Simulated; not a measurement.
# Nb3O2: a trial structure relaxed, part 3 of 3

Aim: relax Nb3O2 from this start, anti-A-type sesquioxide type (P-3m1, No. 164), and see where it ends.

DFT PBE, scalar-relativistic, plane waves, PAW. Earlier steps stand in the parts before.

**4. Relaxing cell and atoms**

The input, input.yaml:

```yaml
crystal:
  lattice:
    - [3.3073028843, 0.0, 0.0]
    - [-1.6536514422, 2.8642083158, 0.0]
    - [0.0, 0.0, 6.8029285112]
  atoms:
    - { symbol: Nb, position: [0.0, 0.0, 0.0] }
    - { symbol: Nb, position: [0.3333333333, 0.6666666667, 0.6644391773] }
    - { symbol: Nb, position: [0.6666666667, 0.3333333333, 0.3355608227] }
    - { symbol: O, position: [0.3333333333, 0.6666666667, 0.1522745349] }
    - { symbol: O, position: [0.6666666667, 0.3333333333, 0.8477254651] }
basis:
  ecutwfc: 420
kpoints:
  mp_grid: { grid: [12, 12, 6] }
hamiltonian:
  xc: pbe
scf:
  occupations: { method: gaussian, width: 0.1 }
output:
  forces: true
  stress: true
  eigenvalues: true
relax:
  adjacent_minimum: "off"
  f_tol: 0.01
  max_steps: 80
  cell: { stress_tol: 0.05 }
```

Command:

```sh
$ dft run input.yaml --threads 1 --pin off --max-ram 2560MiB --backend cpu --events-out ev --progress --plain --runs-dir out
```

The log of the run:

```text
Warning: RAYON_NUM_THREADS=1 ignored (pool sized by the plan → 1); use --threads N
Engine: dft, x86_64-unknown-linux-gnu
Pseudopotentials: kind: paw
Pseudopotential: Nb, paw, valence charge 13, recommended cutoff 420 eV (normal), Nb.paw
Pseudopotential: O, paw, valence charge 6, recommended cutoff 420 eV (normal), O.paw
Functional definition: PBE
  parameter kappa = 0.804
  parameter beta = 0.06672455060314922
  exchange = pbe_x(kappa = kappa, mu = beta*pi^2/3)
  correlation = pbe_c(beta = beta)
Crystal: 5 atoms, lattice volume = 64.443 Å³
Basis set: ecut = 420 eV, 1283 PW (Γ), exchange–correlation on 48×48×96 points (8 copies of the dense FFT grid, shifted against one another)
Bands: 31, of which v1, the nominal top of the filled ones, is band 26 counted from 1 (25 counted from 0)
Symmetry: 12 space group operations
Space group: P-3m1 (ITA 164), of the structure as read, at distance tolerance 4.0e-5 Å
k-points: 100 of 864
Non-local potential: Nb, projectors of the file, l = 0: 3, l = 1: 2, l = 2: 2, l = 3: 1
Non-local potential: O, projectors of the file, l = 0: 2, l = 1: 2, l = 2: 1
PAW form: soft (Blöchl's): semilocal exchange-correlation on the pseudo side does not see the compensation charge
PAW one-centre angular grid: Nb, 590 points (default); XC on 64 Gauss nodes
PAW one-centre angular grid: O, 110 points (default); XC on 64 Gauss nodes
Initial density: superposition of atomic densities (neutral atoms: chi_scale 0, normalization atom), corrected by the library's trained network
Initial wavefunctions: pseudopotential atomic-orbital guess
Functional: x = pbe(κ = 0.804, μ = 0.2195149727645171), c = pbe(β = 0.06672455060314922)
SCF iter   1: F=—  HF=-14792.200755 eV  |F-HF|=—  |Δ(HF+E_count)|=         —  Δρ=1.10e-2  dr2=1.66e-1  ethr=1.77e-3  ⟨swp⟩=5.0  Hψ=12379  notcnv=0
preconditioner: auto → Kerker (q_TF=auto, 2.624 Å⁻¹)  [metal: Δε(μ)=0.004 eV  Ē_g=8.632 eV  σ=0.100 eV  W_gap=0.02  n_scr=22 (ndim 8)  ℏωp=24.0 eV  f_vac=0.000  D(μ)=3.43/eV (n_scr^D=36)]
SCF iter   2: F=—  HF=-14792.189575 eV  |F-HF|=—  |Δ(HF+E_count)|=   1.12e-2  Δρ=5.42e-3  dr2=3.79e-2  ethr=3.26e-4  ⟨swp⟩=1.0  Hψ=3901  notcnv=0
SCF iter   3: F=—  HF=-14792.186952 eV  |F-HF|=—  |Δ(HF+E_count)|=   2.62e-3  Δρ=9.41e-4  dr2=3.92e-4  ethr=7.44e-5  ⟨swp⟩=1.5  Hψ=3129  notcnv=0
SCF iter   4: F=—  HF=-14792.186982 eV  |F-HF|=—  |Δ(HF+E_count)|=   2.96e-5  Δρ=2.89e-4  dr2=4.62e-5  ethr=7.68e-7  ⟨swp⟩=2.0  Hψ=4280  notcnv=0
SCF iter   5: F=—  HF=-14792.187007 eV  |F-HF|=—  |Δ(HF+E_count)|=   2.51e-5  Δρ=6.22e-5  dr2=2.07e-6  ethr=9.05e-8  ⟨swp⟩=2.0  Hψ=4187  notcnv=0
SCF iter   6: F=-14792.187007 eV  HF=-14792.187007 eV  |F-HF|=3.68e-8  |Δ(HF+E_count)|=   7.90e-8  Δρ=1.21e-5  dr2=9.92e-8  ethr=1.96e-10  ⟨swp⟩=4.9  Hψ=13755  notcnv=0
SCF 1 converged in 6 iterations: F = -14792.187007 eV  dr2 = 9.92e-8
relax step   1: F+E_penalty+E_count = -14792.18700704 eV  Δ(F+E_penalty+E_count) = +0.000e0 eV  max|allowed force component| = 1.105e-1 eV/Å  Δτ_max = 0.0000 Å  P = +0.041 GPa  Ω = 64.443 Å³  (6 SCF iters, dr2 threshold 1.00e-7 eV, accepted)
Crystal: 5 atoms, lattice volume = 64.121 Å³
Initial density: handed on by an earlier stage of this run
Initial wavefunctions: those handed on with the density
iter 1 solved again at ethr=3.67e-4 eV; its pass at ethr=3.10e-3 eV (dr2=1.87e-1 eV) is discarded
SCF iter   1: F=—  HF=-14792.196075 eV  |F-HF|=—  |Δ(HF+E_count)|=         —  Δρ=7.49e-3  dr2=1.88e-1  ethr=3.67e-4  ⟨swp⟩=1.0  Hψ=13258  notcnv=0
preconditioner: auto → Kerker (q_TF=auto, 2.626 Å⁻¹)  [metal: Δε(μ)=0.017 eV  Ē_g=8.609 eV  σ=0.100 eV  W_gap=0.09  n_scr=22 (ndim 8)  ℏωp=24.1 eV  f_vac=0.000  D(μ)=3.24/eV (n_scr^D=36)]
SCF iter   2: F=—  HF=-14792.187770 eV  |F-HF|=—  |Δ(HF+E_count)|=   8.30e-3  Δρ=3.52e-3  dr2=4.99e-2  ethr=3.67e-4  ⟨swp⟩=1.0  Hψ=3100  notcnv=0
SCF iter   3: F=—  HF=-14792.184748 eV  |F-HF|=—  |Δ(HF+E_count)|=   3.02e-3  Δρ=6.74e-4  dr2=3.77e-4  ethr=9.78e-5  ⟨swp⟩=1.3  Hψ=3134  notcnv=0
SCF iter   4: F=—  HF=-14792.184732 eV  |F-HF|=—  |Δ(HF+E_count)|=   1.61e-5  Δρ=1.26e-4  dr2=3.12e-5  ethr=7.39e-7  ⟨swp⟩=2.0  Hψ=4233  notcnv=0
SCF iter   5: F=—  HF=-14792.184729 eV  |F-HF|=—  |Δ(HF+E_count)|=   2.86e-6  Δρ=4.86e-5  dr2=2.70e-6  ethr=6.11e-8  ⟨swp⟩=2.0  Hψ=3759  notcnv=0
SCF iter   6: F=-14792.184729 eV  HF=-14792.184729 eV  |F-HF|=1.75e-7  |Δ(HF+E_count)|=   2.68e-7  Δρ=1.89e-5  dr2=2.41e-7  ethr=9.80e-10  ⟨swp⟩=6.3  Hψ=12587  notcnv=0
SCF 2 converged in 6 iterations: F = -14792.184729 eV  dr2 = 2.41e-7
relax step   2: F+E_penalty+E_count = -14792.18472886 eV  Δ(F+E_penalty+E_count) = +2.278e-3 eV  max|allowed force component| = 1.717e-1 eV/Å  Δτ_max = 0.0192 Å  P = +0.983 GPa  Ω = 64.121 Å³  energy of the carried Pulay correction = +7.335e-4 eV  (6 SCF iters, dr2 threshold 5.00e-7 eV, rejected (line search))
Crystal: 5 atoms, lattice volume = 64.424 Å³
iter 1 solved again at ethr=1.63e-5 eV; its pass at ethr=3.10e-3 eV (dr2=8.32e-3 eV) is discarded
SCF iter   1: F=—  HF=-14792.188707 eV  |F-HF|=—  |Δ(HF+E_count)|=         —  Δρ=2.39e-3  dr2=8.03e-3  ethr=1.63e-5  ⟨swp⟩=2.2  Hψ=14771  notcnv=0
preconditioner: auto → Kerker (q_TF=auto, 2.624 Å⁻¹)  [metal: Δε(μ)=0.003 eV  Ē_g=8.623 eV  σ=0.100 eV  W_gap=0.02  n_scr=22 (ndim 8)  ℏωp=24.0 eV  f_vac=0.000  D(μ)=3.53/eV (n_scr^D=36)]
SCF iter   2: F=—  HF=-14792.188257 eV  |F-HF|=—  |Δ(HF+E_count)|=   4.50e-4  Δρ=1.23e-3  dr2=2.08e-3  ethr=1.57e-5  ⟨swp⟩=1.0  Hψ=3100  notcnv=0
SCF iter   3: F=—  HF=-14792.188084 eV  |F-HF|=—  |Δ(HF+E_count)|=   1.73e-4  Δρ=2.45e-4  dr2=4.75e-5  ethr=4.07e-6  ⟨swp⟩=1.3  Hψ=3150  notcnv=0
SCF iter   4: F=—  HF=-14792.188079 eV  |F-HF|=—  |Δ(HF+E_count)|=   4.75e-6  Δρ=1.24e-4  dr2=7.91e-6  ethr=9.31e-8  ⟨swp⟩=2.0  Hψ=4406  notcnv=0
SCF iter   5: F=—  HF=-14792.188079 eV  |F-HF|=—  |Δ(HF+E_count)|=   8.34e-8  Δρ=2.75e-5  dr2=4.17e-7  ethr=1.55e-8  ⟨swp⟩=2.0  Hψ=4341  notcnv=0
SCF iter   6: F=—  HF=-14792.188079 eV  |F-HF|=—  |Δ(HF+E_count)|=   3.97e-7  Δρ=7.07e-6  dr2=2.61e-8  ethr=8.18e-10  ⟨swp⟩=2.0  Hψ=4216  notcnv=0
SCF iter   7: F=—  HF=-14792.188079 eV  |F-HF|=—  |Δ(HF+E_count)|=   4.24e-9  Δρ=9.71e-7  dr2=1.02e-9  ethr=5.12e-11  ⟨swp⟩=2.0  Hψ=4316  notcnv=0
SCF iter   8: F=—  HF=-14792.188079 eV  |F-HF|=—  |Δ(HF+E_count)|=  7.28e-11  Δρ=2.68e-7  dr2=5.03e-11  ethr=2.00e-12  ⟨swp⟩=2.0  Hψ=3470  notcnv=0
SCF iter   9: F=-14792.188079 eV  HF=-14792.188079 eV  |F-HF|=0.00e0  |Δ(HF+E_count)|=  3.64e-12  Δρ=5.32e-8  dr2=3.39e-12  ethr=1.00e-12  ⟨swp⟩=4.3  Hψ=10057  notcnv=0
SCF 3 converged in 9 iterations: F = -14792.188079 eV  dr2 = 3.39e-12
relax step   3: F+E_penalty+E_count = -14792.18807866 eV  Δ(F+E_penalty+E_count) = -1.072e-3 eV  max|allowed force component| = 4.743e-2 eV/Å  Δτ_max = 0.0094 Å  P = +0.245 GPa  Ω = 64.424 Å³  energy of the carried Pulay correction = +4.367e-5 eV  (9 SCF iters, accepted)
Crystal: 5 atoms, lattice volume = 64.496 Å³
iter 1 solved again at ethr=6.22e-6 eV; its pass at ethr=3.10e-3 eV (dr2=3.17e-3 eV) is discarded
SCF iter   1: F=—  HF=-14792.188412 eV  |F-HF|=—  |Δ(HF+E_count)|=         —  Δρ=1.01e-3  dr2=3.20e-3  ethr=6.22e-6  ⟨swp⟩=1.2  Hψ=13124  notcnv=0
preconditioner: auto → Kerker (q_TF=auto, 2.624 Å⁻¹)  [metal: Δε(μ)=0.003 eV  Ē_g=8.606 eV  σ=0.100 eV  W_gap=0.02  n_scr=22 (ndim 8)  ℏωp=24.0 eV  f_vac=0.000  D(μ)=3.49/eV (n_scr^D=36)]
SCF iter   2: F=—  HF=-14792.188268 eV  |F-HF|=—  |Δ(HF+E_count)|=   1.44e-4  Δρ=5.00e-4  dr2=9.05e-4  ethr=6.22e-6  ⟨swp⟩=1.0  Hψ=3100  notcnv=0
SCF iter   3: F=—  HF=-14792.188205 eV  |F-HF|=—  |Δ(HF+E_count)|=   6.26e-5  Δρ=1.25e-4  dr2=1.43e-5  ethr=1.77e-6  ⟨swp⟩=1.2  Hψ=3131  notcnv=0
SCF iter   4: F=—  HF=-14792.188221 eV  |F-HF|=—  |Δ(HF+E_count)|=   1.54e-5  Δρ=5.19e-5  dr2=1.96e-6  ethr=2.80e-8  ⟨swp⟩=2.0  Hψ=4296  notcnv=0
iter 5 did not close the SCF: its close was put off for the readings that it lacked (scf_convergence_deferred on its scf_iter line)
SCF iter   5: F=-14792.188220 eV  HF=-14792.188220 eV  |F-HF|=8.07e-9  |Δ(HF+E_count)|=   3.66e-7  Δρ=1.18e-5  dr2=6.62e-8  ethr=3.85e-9  ⟨swp⟩=2.0  Hψ=4296  notcnv=0
SCF iter   6: F=-14792.188220 eV  HF=-14792.188220 eV  |F-HF|=1.02e-9  |Δ(HF+E_count)|=   2.67e-9  Δρ=2.28e-6  dr2=2.84e-9  ethr=1.30e-10  ⟨swp⟩=2.3  Hψ=9962  notcnv=0
SCF 4 converged in 6 iterations: F = -14792.188220 eV  dr2 = 2.84e-9
relax step   4: F+E_penalty+E_count = -14792.18822026 eV  Δ(F+E_penalty+E_count) = -1.416e-4 eV  max|allowed force component| = 1.468e-2 eV/Å  Δτ_max = 0.0057 Å  P = -0.112 GPa  Ω = 64.496 Å³  energy of the carried Pulay correction = -1.217e-4 eV  (6 SCF iters, dr2 threshold 2.77e-7 eV, accepted)
Crystal: 5 atoms, lattice volume = 64.432 Å³
iter 1 solved again at ethr=2.59e-7 eV; its pass at ethr=3.10e-3 eV (dr2=1.32e-4 eV) is discarded
SCF iter   1: F=—  HF=-14792.188427 eV  |F-HF|=—  |Δ(HF+E_count)|=         —  Δρ=2.76e-4  dr2=1.34e-4  ethr=2.59e-7  ⟨swp⟩=2.6  Hψ=15853  notcnv=0
preconditioner: auto → Kerker (q_TF=auto, 2.624 Å⁻¹)  [metal: Δε(μ)=0.006 eV  Ē_g=8.613 eV  σ=0.100 eV  W_gap=0.03  n_scr=22 (ndim 8)  ℏωp=24.0 eV  f_vac=0.000  D(μ)=3.44/eV (n_scr^D=36)]
SCF iter   2: F=—  HF=-14792.188419 eV  |F-HF|=—  |Δ(HF+E_count)|=   7.58e-6  Δρ=1.56e-4  dr2=4.13e-5  ethr=2.59e-7  ⟨swp⟩=1.0  Hψ=3100  notcnv=0
SCF iter   3: F=—  HF=-14792.188439 eV  |F-HF|=—  |Δ(HF+E_count)|=   2.00e-5  Δρ=2.90e-5  dr2=8.95e-7  ethr=8.11e-8  ⟨swp⟩=1.9  Hψ=3349  notcnv=0
iter 4 did not close the SCF: its close was put off for the readings that it lacked (scf_convergence_deferred on its scf_iter line)
SCF iter   4: F=-14792.188439 eV  HF=-14792.188439 eV  |F-HF|=8.11e-8  |Δ(HF+E_count)|=   3.25e-7  Δρ=1.24e-5  dr2=1.07e-7  ethr=1.75e-9  ⟨swp⟩=2.0  Hψ=4208  notcnv=0
iter 5 did not close the SCF: its close was put off for the readings that it lacked (scf_convergence_deferred on its scf_iter line)
SCF iter   5: F=-14792.188439 eV  HF=-14792.188439 eV  |F-HF|=4.55e-9  |Δ(HF+E_count)|=   2.23e-8  Δρ=4.77e-6  dr2=9.59e-9  ethr=2.10e-10  ⟨swp⟩=2.0  Hψ=4478  notcnv=0
SCF iter   6: F=-14792.188439 eV  HF=-14792.188439 eV  |F-HF|=1.20e-10  |Δ(HF+E_count)|=   1.32e-9  Δρ=9.31e-7  dr2=4.50e-10  ethr=1.88e-11  ⟨swp⟩=2.0  Hψ=8155  notcnv=0
SCF 5 converged in 6 iterations: F = -14792.188439 eV  dr2 = 4.50e-10
relax step   5: F+E_penalty+E_count = -14792.18843906 eV  Δ(F+E_penalty+E_count) = -2.188e-4 eV  max|allowed force component| = 5.427e-3 eV/Å  Δτ_max = 0.0015 Å  P = +0.111 GPa  Ω = 64.432 Å³  energy of the carried Pulay correction = +2.546e-5 eV  (6 SCF iters, dr2 threshold 1.19e-7 eV, accepted)
Crystal: 5 atoms, lattice volume = 64.464 Å³
iter 1 solved again at ethr=4.97e-8 eV; its pass at ethr=3.10e-3 eV (dr2=2.54e-5 eV) is discarded
SCF iter   1: F=—  HF=-14792.188366 eV  |F-HF|=—  |Δ(HF+E_count)|=         —  Δρ=1.19e-4  dr2=2.52e-5  ethr=4.97e-8  ⟨swp⟩=3.0  Hψ=15712  notcnv=0
preconditioner: auto → Kerker (q_TF=auto, 2.624 Å⁻¹)  [metal: Δε(μ)=0.005 eV  Ē_g=8.609 eV  σ=0.100 eV  W_gap=0.03  n_scr=22 (ndim 8)  ℏωp=24.0 eV  f_vac=0.000  D(μ)=3.45/eV (n_scr^D=36)]
SCF iter   2: F=—  HF=-14792.188385 eV  |F-HF|=—  |Δ(HF+E_count)|=   1.87e-5  Δρ=5.93e-5  dr2=6.41e-6  ethr=4.94e-8  ⟨swp⟩=1.0  Hψ=3100  notcnv=0
SCF iter   3: F=—  HF=-14792.188385 eV  |F-HF|=—  |Δ(HF+E_count)|=   5.23e-7  Δρ=1.03e-5  dr2=1.22e-7  ethr=1.26e-8  ⟨swp⟩=1.3  Hψ=3143  notcnv=0
iter 4 did not close the SCF: its close was put off for the readings that it lacked (scf_convergence_deferred on its scf_iter line)
SCF iter   4: F=-14792.188385 eV  HF=-14792.188385 eV  |F-HF|=1.27e-8  |Δ(HF+E_count)|=   3.12e-8  Δρ=5.48e-6  dr2=1.71e-8  ethr=2.39e-10  ⟨swp⟩=2.0  Hψ=4155  notcnv=0
iter 5 did not close the SCF: its close was put off for the readings that it lacked (scf_convergence_deferred on its scf_iter line)
SCF iter   5: F=-14792.188385 eV  HF=-14792.188385 eV  |F-HF|=3.51e-10  |Δ(HF+E_count)|=   3.91e-9  Δρ=1.34e-6  dr2=1.01e-9  ethr=3.35e-11  ⟨swp⟩=2.0  Hψ=4406  notcnv=0
SCF iter   6: F=-14792.188385 eV  HF=-14792.188385 eV  |F-HF|=7.28e-12  |Δ(HF+E_count)|=  1.82e-12  Δρ=2.71e-7  dr2=3.02e-11  ethr=1.97e-12  ⟨swp⟩=1.2  Hψ=8934  notcnv=0
SCF 6 converged in 6 iterations: F = -14792.188385 eV  dr2 = 3.02e-11
relax step   6: F+E_penalty+E_count = -14792.18838458 eV  Δ(F+E_penalty+E_count) = +5.448e-5 eV  max|allowed force component| = 2.564e-4 eV/Å  Δτ_max = 0.0009 Å  P = +0.012 GPa  Ω = 64.464 Å³  energy of the carried Pulay correction = -4.710e-5 eV  (6 SCF iters, dr2 threshold 3.60e-8 eV, accepted)
Initial wavefunctions: pseudopotential atomic-orbital guess (no wavefunctions were taken with the density)
iter 1 solved again at ethr=6.07e-8 eV; its pass at ethr=3.10e-3 eV (dr2=3.10e-5 eV) is discarded
SCF iter   1: F=—  HF=-14792.188409 eV  |F-HF|=—  |Δ(HF+E_count)|=         —  Δρ=5.88e-5  dr2=7.28e-8  ethr=6.07e-8  ⟨swp⟩=3.0  Hψ=20614  notcnv=0
SCF iter   2: F=—  HF=-14792.188434 eV  |F-HF|=—  |Δ(HF+E_count)|=   2.41e-5  Δρ=3.00e-5  dr2=1.89e-8  ethr=1.43e-10  ⟨swp⟩=2.1  Hψ=5401  notcnv=0
SCF iter   3: F=—  HF=-14792.188435 eV  |F-HF|=—  |Δ(HF+E_count)|=   1.41e-6  Δρ=5.29e-7  dr2=6.03e-11  ethr=3.71e-11  ⟨swp⟩=2.0  Hψ=3915  notcnv=0
iter 4 did not close the SCF: its close was put off for the readings that it lacked (scf_convergence_deferred on its scf_iter line)
SCF iter   4: F=-14792.188435 eV  HF=-14792.188435 eV  |F-HF|=2.00e-11  |Δ(HF+E_count)|=  8.55e-11  Δρ=2.08e-7  dr2=1.10e-11  ethr=1.00e-12  ⟨swp⟩=1.1  Hψ=3113  notcnv=0
iter 5 did not close the SCF: its close was put off for the readings that it lacked (scf_convergence_deferred on its scf_iter line)
SCF iter   5: F=-14792.188435 eV  HF=-14792.188435 eV  |F-HF|=0.00e0  |Δ(HF+E_count)|=  2.00e-11  Δρ=5.24e-8  dr2=1.72e-12  ethr=1.00e-12  ⟨swp⟩=1.0  Hψ=3100  notcnv=0
iter 6 did not close the SCF: its close was put off for the readings that it lacked (scf_convergence_deferred on its scf_iter line)
SCF iter   6: F=-14792.188435 eV  HF=-14792.188435 eV  |F-HF|=7.28e-12  |Δ(HF+E_count)|=  3.64e-12  Δρ=1.85e-8  dr2=1.29e-13  ethr=1.00e-12  ⟨swp⟩=1.0  Hψ=3100  notcnv=0
iter 7 did not close the SCF: its close was put off for the readings that it lacked (scf_convergence_deferred on its scf_iter line)
SCF iter   7: F=-14792.188435 eV  HF=-14792.188435 eV  |F-HF|=1.82e-12  |Δ(HF+E_count)|=  7.28e-12  Δρ=6.25e-9  dr2=2.53e-14  ethr=1.00e-12  ⟨swp⟩=1.0  Hψ=3100  notcnv=0
SCF iter   8: F=-14792.188435 eV  HF=-14792.188435 eV  |F-HF|=0.00e0  |Δ(HF+E_count)|=  3.64e-12  Δρ=8.62e-10  dr2=5.00e-16  ethr=1.00e-12  ⟨swp⟩=1.9  Hψ=6880  notcnv=0
SCF 7 converged in 8 iterations: F = -14792.188435 eV  dr2 = 5.00e-16
relax step   7: F+E_penalty+E_count = -14792.18843501 eV  Δ(F+E_penalty+E_count) = -5.043e-5 eV  max|allowed force component| = 2.731e-4 eV/Å  Δτ_max = 0.0000 Å  P = +0.015 GPa  Ω = 64.464 Å³  stress off target by 4.66e-2 GPa  SCF on the basis re-selected at this cell (its energy is not comparable with the rows above)  (8 SCF iters)
basis re-selected at this cell: Δ(F+E_penalty+E_count) = -5.043e-5 eV, ΔP = +0.003 GPa vs the last step (what re-selecting the basis moved, of the pressure what is left beyond the Pulay correction that the steps carried, after the strain that the cell walked since its last selection, with what the two solves' SCF thresholds leave and, on support functions, any second-order correction that the steps lacked; it is no measure of the basis error at this ecutwfc). This SCF's stress stands 4.66e-2 GPa from its target on what of the cell is left free (relax.cell.stress_tol is 5.00e-2 GPa) and its largest allowed force component is 2.73e-4 eV/Å (relax.f_tol is 1.00e-2 eV/Å): within both
SCF converged after 8 iterations
Free energy (F): -14792.188435 eV
Harris-Foulkes:  -14792.188435 eV  (|F-HF|=0.00e0)
Internal energy: -14792.171196 eV  (E = F + TS)
E sigma→0 (E₀):  -14792.179815 eV
Entropy (-TS):   -0.017239 eV (-3.448 meV/atom)
Fermi energy:    18.486539 eV
--- Per-component energies (eV) ---
  E_band       = -160.765472
  E_kinetic    = 1537.254238
  E_local      = -2726.761069  (includes V_loc(G=0)·N_el)
  E_nonlocal   = 456.915352
  E_hartree    = 896.421178
  E_xc         = -674.016379
  E_vxc        = -827.333762  (∫ρ·V_xc dr)
  E_paw        = -9536.583621  (= ΣΔE_a)
  E_vpaw       = -393.687506  (= ΣTr[D̂ρ^β])
  E_aug_tail   = 0.004919  (compensation charges beyond the density's cutoff)
  E_ewald      = -4745.405813
  E_smearing   = -0.017239  (= −TS)
  E_closure    = 0.000000  (closes the sum)
  Σ components = -14792.188435   (vs F -14792.188435, Δ=0.00e0)
--- Forces (eV/Å), atoms counted from 1 ---
  atom   1  Nb    -0.00000000     0.00000000     0.00000000
  atom   2  Nb    -0.00000000     0.00000000    -0.00008404
  atom   3  Nb     0.00000000    -0.00000000     0.00008404
  atom   4  O      0.00000000     0.00000000    -0.00027311
  atom   5  O     -0.00000000    -0.00000000     0.00027311
  max |Σ_I F_I| component: 1.85e-17 eV/Å
--- Stress (GPa, compression-positive) ---
       -0.001131       0.000000      -0.000000
        0.000000      -0.001131       0.000000
       -0.000000       0.000000       0.046631
  P = ⅓ Tr σ = 0.0148 GPa (0.148 kbar)
--- Band table (eV; the first three rows and the last of 100) ---
  k-point 0: bands = ["-37.8851", "-36.9815", "-36.8746", "-14.2411", "-13.8886", "-13.8886", "-13.3367", "-12.9264", "-12.9264", "-12.7890", "-12.7890", "-12.6209", "-3.2871", "-2.1773", "9.3665", "9.8571", "9.8571", "11.6462", "11.8580", "11.8580", "15.1146", "16.2330", "16.2330", "16.6784", "18.4123", "18.7136", "18.7136", "19.0907", "19.4121", "19.4121", "19.7076"]
  k-point 1: bands = ["-37.8850", "-36.9833", "-36.8730", "-14.2566", "-13.8887", "-13.8887", "-13.2901", "-12.9250", "-12.9250", "-12.7903", "-12.7903", "-12.6535", "-3.2763", "-2.1866", "9.3779", "9.8499", "9.8499", "11.5689", "11.8765", "11.8765", "15.3175", "16.3191", "16.3191", "16.7310", "18.2965", "18.4160", "18.4160", "18.9286", "19.0373", "19.0373", "20.0401"]
  k-point 2: bands = ["-37.8847", "-36.9866", "-36.8700", "-14.2852", "-13.8889", "-13.8889", "-13.1827", "-12.9221", "-12.9221", "-12.7931", "-12.7931", "-12.7353", "-3.2541", "-2.2059", "9.4025", "9.8361", "9.8361", "11.4242", "11.9137", "11.9137", "15.7887", "16.5464", "16.5464", "16.8494", "17.9335", "17.9335", "18.0274", "18.5194", "18.5685", "18.5685", "20.5956"]
  k-point 99: bands = ["-37.8242", "-36.8865", "-36.8865", "-14.3533", "-14.3533", "-14.0329", "-13.2309", "-13.2309", "-13.1368", "-12.9931", "-12.8329", "-12.8329", "-2.5677", "-2.5677", "10.1496", "10.3387", "10.3387", "11.4000", "11.4000", "11.4394", "16.0905", "16.4429", "16.7311", "16.7311", "17.9676", "17.9676", "18.3456", "20.2009", "20.5029", "20.5029", "21.4973"]
--- Relaxed structure (6 steps of the walk, 5 accepted, 1 SCFs on fresh bases) ---
  F+E_penalty+E_count = -14792.18843501 eV   max|allowed force component| = 2.731e-4 eV/Å   (the final SCF, on the basis selected at the relaxed cell)
  cell:  # Å, volume = 64.4635 Å³
    - [3.3025403593986535, 2.882600621515471e-11, 3.748928929104805e-19]
    - [-1.6512701797242908, 2.8600838482482107, -1.874464464552397e-19]
    - [7.71132744430418e-19, 6.73082261617616e-30, 6.824755131689463]
  atoms:
    - { symbol: Nb, position: [7.14987121831274e-36, 7.956883192783958e-35, -3.1874571978833193e-21] }
    - { symbol: Nb, position: [0.33333333333333337, 0.6666666666666667, 0.662846526464885] }
    - { symbol: Nb, position: [0.6666666666666666, 0.33333333333333337, 0.3371534735351151] }
    - { symbol: O, position: [0.33333333333333337, 0.6666666666666667, 0.15182033577507614] }
    - { symbol: O, position: [0.6666666666666666, 0.33333333333333337, 0.8481796642249241] }
```

It took 33 s on 1 thread of Intel Xeon 6975P-C (Granite Rapids), shared host; peak memory 0.48 GiB.

The steps of the relaxation:

```csv
step,E - E(step 1) (eV/cell),largest force component (eV/Å),pressure (GPa),volume (Å³)
1,0.0000,0.1105,0.04,64.44
2,0.0023,0.1717,0.98,64.12
3,-0.0011,0.0474,0.25,64.42
4,-0.0012,0.0147,-0.11,64.50
5,-0.0014,0.0054,0.11,64.43
6,-0.0014,0.0003,0.01,64.46
7,-0.0014,0.0003,0.01,64.46
```

Step 1 is the start. Step 7 repeats the geometry before it on a plane-wave basis chosen anew for that cell, so its energy need not be comparable with the rows above. Step 2 was tried and not accepted.

|  | before | after | change |
| --- | --- | --- | --- |
| a (Å) | 3.307 | 3.303 | -0.1 % |
| b (Å) | 3.307 | 3.303 | -0.1 % |
| c (Å) | 6.803 | 6.825 | +0.3 % |
| volume (Å³/atom) | 12.89 | 12.89 | 0.0 % |
| shortest distance (Å) | 2.172 | 2.170 | -0.1 % |
| space group (0.01 Å) | P-3m1 | P-3m1 | same |

The run keeps the 12 symmetry operations of the start, so it could not have lowered the symmetry.

**5. Results**

The summary covers parts 1 to 3. Changes of volume or cell count from the first structure of part 1.

Formation energies count from the elements, computed with the same settings in runs not shown here.

| quantity | value |
| --- | --- |
| cell | a = 3.303 Å, b = 3.303 Å, c = 6.825 Å, α = 90.00°, β = 90.00°, γ = 120.00° |
| space group | P-3m1 (No. 164) |
| volume | 12.89 Å³/atom |
| gap on the mesh | none (metal) |
| formation energy from the elements | -1.078 eV/atom |

What this shows: The space group stayed P-3m1, and from the first guess the volume went from 12.26 to 12.89 Å³/atom. With -1.08 eV/atom it lies under the elements, which doesn't yet make it stable against other compounds of them. Spin polarisation is off in the runs that give these values; a magnetic solution could lie lower.
